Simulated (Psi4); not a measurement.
# AgI (SMILES [Ag][I]) at wB97M-V/def2-TZVPPD (core potential)

What is the energy change on altering one bond length of AgI at wB97M-V/def2-TZVPPD (core potential)? The job is set up through an ASE script.

The calculation is run with Psi4 1.11.

2 further runs of the same task are left out: 2 set aside as unsound or not needed.

## Step 1: The system as given

The species is AgI (2 atoms), meant as a singlet with charge 0. As SMILES, `[Ag][I]`. The bond length is the measured one.

Bond lengths: Ag1–I2 2.545 Å.

## Step 2: The energy at wB97M-V/def2-TZVPPD (core potential)

Input file agi.xyz:

```xyz
2
AgI
Ag     0.000000     0.000000     0.000000
I      0.000000     0.000000     2.544621
```

Input file run_ase.py:

```python
import numpy as np
from ase.calculators.psi4 import Psi4
from ase.io import read

atoms = read('agi.xyz')
calc = Psi4(atoms=atoms, method='wb97m-v', basis='def2-TZVPPD', memory='1600MB', num_threads=1, charge=0, multiplicity=1, label='agi')
calc.psi4.set_options({'puream': True, 'e_convergence': 1e-09, 'd_convergence': 1e-08, 'scf_type': 'pk', 'dft_radial_points': 99, 'dft_spherical_points': 590})
atoms.calc = calc

print(f'energy: {atoms.get_potential_energy():.6f} eV')
```

Command:

```console
$ python run_ase.py
```

agi.dat:

```text
[...]
    !!!  WARNING: ECP capability is in beta. Please check occupations closely.  !!!
[...]
  Running in c1 symmetry.
[...]
  Nuclear repulsion =   98.780594465050001
[...]
  Multiplicity = 1
[...]
  Nalpha       = 22
  Nbeta        = 22
[...]
    Number of basis functions: 115
[...]
   @RKS iter   1:  -444.01655693850012   -2.08093e+00   9.88469e-03 ADIIS/DIIS
[...]
   @RKS iter  15:  -444.66329121480720   -5.05906e-12   4.79774e-09 DIIS
[...]
    Orbital Energies [Eh]
    ---------------------
    Doubly Occupied:
       1A     -6.970357     2A     -4.976714     3A     -4.969980
       4A     -4.969980     5A     -3.911129     6A     -2.501290
       7A     -2.496658     8A     -2.496658     9A     -1.996309
      10A     -1.993879    11A     -1.993879    12A     -1.988147
      13A     -1.988142    14A     -0.767692    15A     -0.493767
      16A     -0.486806    17A     -0.486805    18A     -0.475952
      19A     -0.475951    20A     -0.356766    21A     -0.325089
      22A     -0.325089
[...]
  @RKS Final Energy:  -444.66329121480720
   => Energetics <=
    Nuclear Repulsion Energy =             98.7805944650500010
    One-Electron Energy =                -976.9484998062936256
    Two-Electron Energy =                 458.7536232261433042
    DFT Exchange-Correlation Energy =     -25.4173772317145179
    Empirical Dispersion Energy =           0.0000000000000000
    VV10 Nonlocal Energy =                  0.1683681320075608
    Total Energy =                       -444.6632912148072023
[...]
 Multipole Moments:
 ------------------------------------------------------------------------------------
     Multipole            Electronic (a.u.)      Nuclear  (a.u.)        Total (a.u.)
 ------------------------------------------------------------------------------------
 L = 1.  Multiply by 2.5417464519 to convert [e a0] to [Debye]
 Dipole X            :          0.0000002            0.0000000            0.0000002
 Dipole Y            :         -0.0000002            0.0000000           -0.0000002
 Dipole Z            :         -7.5271244            5.3769451           -2.1501794
 Magnitude           :                                                    2.1501794
[...]
```

On the terminal:

```text
energy: -12099.904468 eV
```

Wall time 45 s (1 thread of Intel Xeon Platinum 8259CL at 2.50GHz (Skylake/Cascade Lake), shared host); peak memory 0.88 GiB.

## Step 3: The distorted shape

Input file agi.xyz:

```xyz
2
AgI
Ag     0.000000     0.000000    -3.053579
I      0.000000     0.000000     2.544621
```

Input file run_ase.py:

```python
import numpy as np
from ase.calculators.psi4 import Psi4
from ase.io import read

a = read('agi.xyz')
calc = Psi4(atoms=a, method='wb97m-v', basis='def2-TZVPPD', memory='1600MB', num_threads=1, charge=0, multiplicity=1, label='agi')
calc.psi4.set_options({'puream': True, 'e_convergence': 1e-09, 'd_convergence': 1e-08, 'scf_type': 'pk', 'dft_radial_points': 99, 'dft_spherical_points': 590})
a.calc = calc

print(f'energy: {a.get_potential_energy():.6f} eV')
```

Command:

```console
$ python run_ase.py
```

agi.dat:

```text
[...]
    !!!  WARNING: ECP capability is in beta. Please check occupations closely.  !!!
[...]
  Running in c1 symmetry.
[...]
  Nuclear repulsion =   44.899999119047195
[...]
  Multiplicity = 1
[...]
  Nalpha       = 22
  Nbeta        = 22
[...]
    Number of basis functions: 115
[...]
   @RKS iter   1:  -443.96719613628596   -2.40244e+00   8.97144e-03 ADIIS/DIIS
[...]
   @RKS iter  21:  -444.53073124376925   -2.42721e-11   9.12005e-09 DIIS
[...]
    Orbital Energies [Eh]
    ---------------------
    Doubly Occupied:
       1A     -6.915309     2A     -4.922199     3A     -4.914584
       4A     -4.914584     5A     -3.982465     6A     -2.570666
       7A     -2.570666     8A     -2.570296     9A     -1.940936
      10A     -1.938832    11A     -1.938832    12A     -1.932542
      13A     -1.932541    14A     -0.698760    15A     -0.552386
      16A     -0.552386    17A     -0.551895    18A     -0.551895
      19A     -0.551692    20A     -0.274067    21A     -0.274067
      22A     -0.256655
[...]
  @RKS Final Energy:  -444.53073124376925
   => Energetics <=
    Nuclear Repulsion Energy =             44.8999991190471945
    One-Electron Energy =                -869.2259745724984441
    Two-Electron Energy =                 404.9941172361708368
    DFT Exchange-Correlation Energy =     -25.3715549699541896
    Empirical Dispersion Energy =           0.0000000000000000
    VV10 Nonlocal Energy =                  0.1726819434654422
    Total Energy =                       -444.5307312437692531
[...]
 Multipole Moments:
 ------------------------------------------------------------------------------------
     Multipole            Electronic (a.u.)      Nuclear  (a.u.)        Total (a.u.)
 ------------------------------------------------------------------------------------
 L = 1.  Multiply by 2.5417464519 to convert [e a0] to [Debye]
 Dipole X            :         -0.0000001            0.0000000           -0.0000001
 Dipole Y            :          0.0000003            0.0000000            0.0000003
 Dipole Z            :        -17.8838803           11.8293505           -6.0545298
 Magnitude           :                                                    6.0545298
[...]
```

On the terminal:

```text
energy: -12096.297328 eV
```

Run time: 50 s. Hardware: 1 thread of Intel Xeon Platinum 8259CL at 2.50GHz (Skylake/Cascade Lake), shared host; peak memory 0.88 GiB.

## Step 4: What came out

At wB97M-V/def2-TZVPPD (core potential):

```
                                                          quantity          value
                                         first shape: total energy  -444.66329 Eh
                                        first shape: dipole moment         5.47 D
                                          first shape: HOMO energy       -8.85 eV
                                          first shape: LUMO energy       -1.48 eV
                                        first shape: HOMO–LUMO gap        7.36 eV
                                     distorted shape: total energy  -444.53073 Eh
                                    distorted shape: dipole moment        15.39 D
                                      distorted shape: HOMO energy       -6.98 eV
                                      distorted shape: LUMO energy       -4.08 eV
                                    distorted shape: HOMO–LUMO gap        2.90 eV
energy change with the Ag1–I2 bond stretched from 2.545 to 5.598 Å       3.607 eV
```

**Reading.** One bond (distorted shape) is far stretched, which a spin-restricted single reference describes badly; a broken-symmetry solution may lie lower. With the Ag1–I2 bond stretched from 2.545 to 5.598 Å the energy rises by 3.61 eV (83 kcal/mol). The first shape isn't relaxed at this level, so the change isn't measured from a minimum. A restricted reference can't describe the breaking bond well at this length.
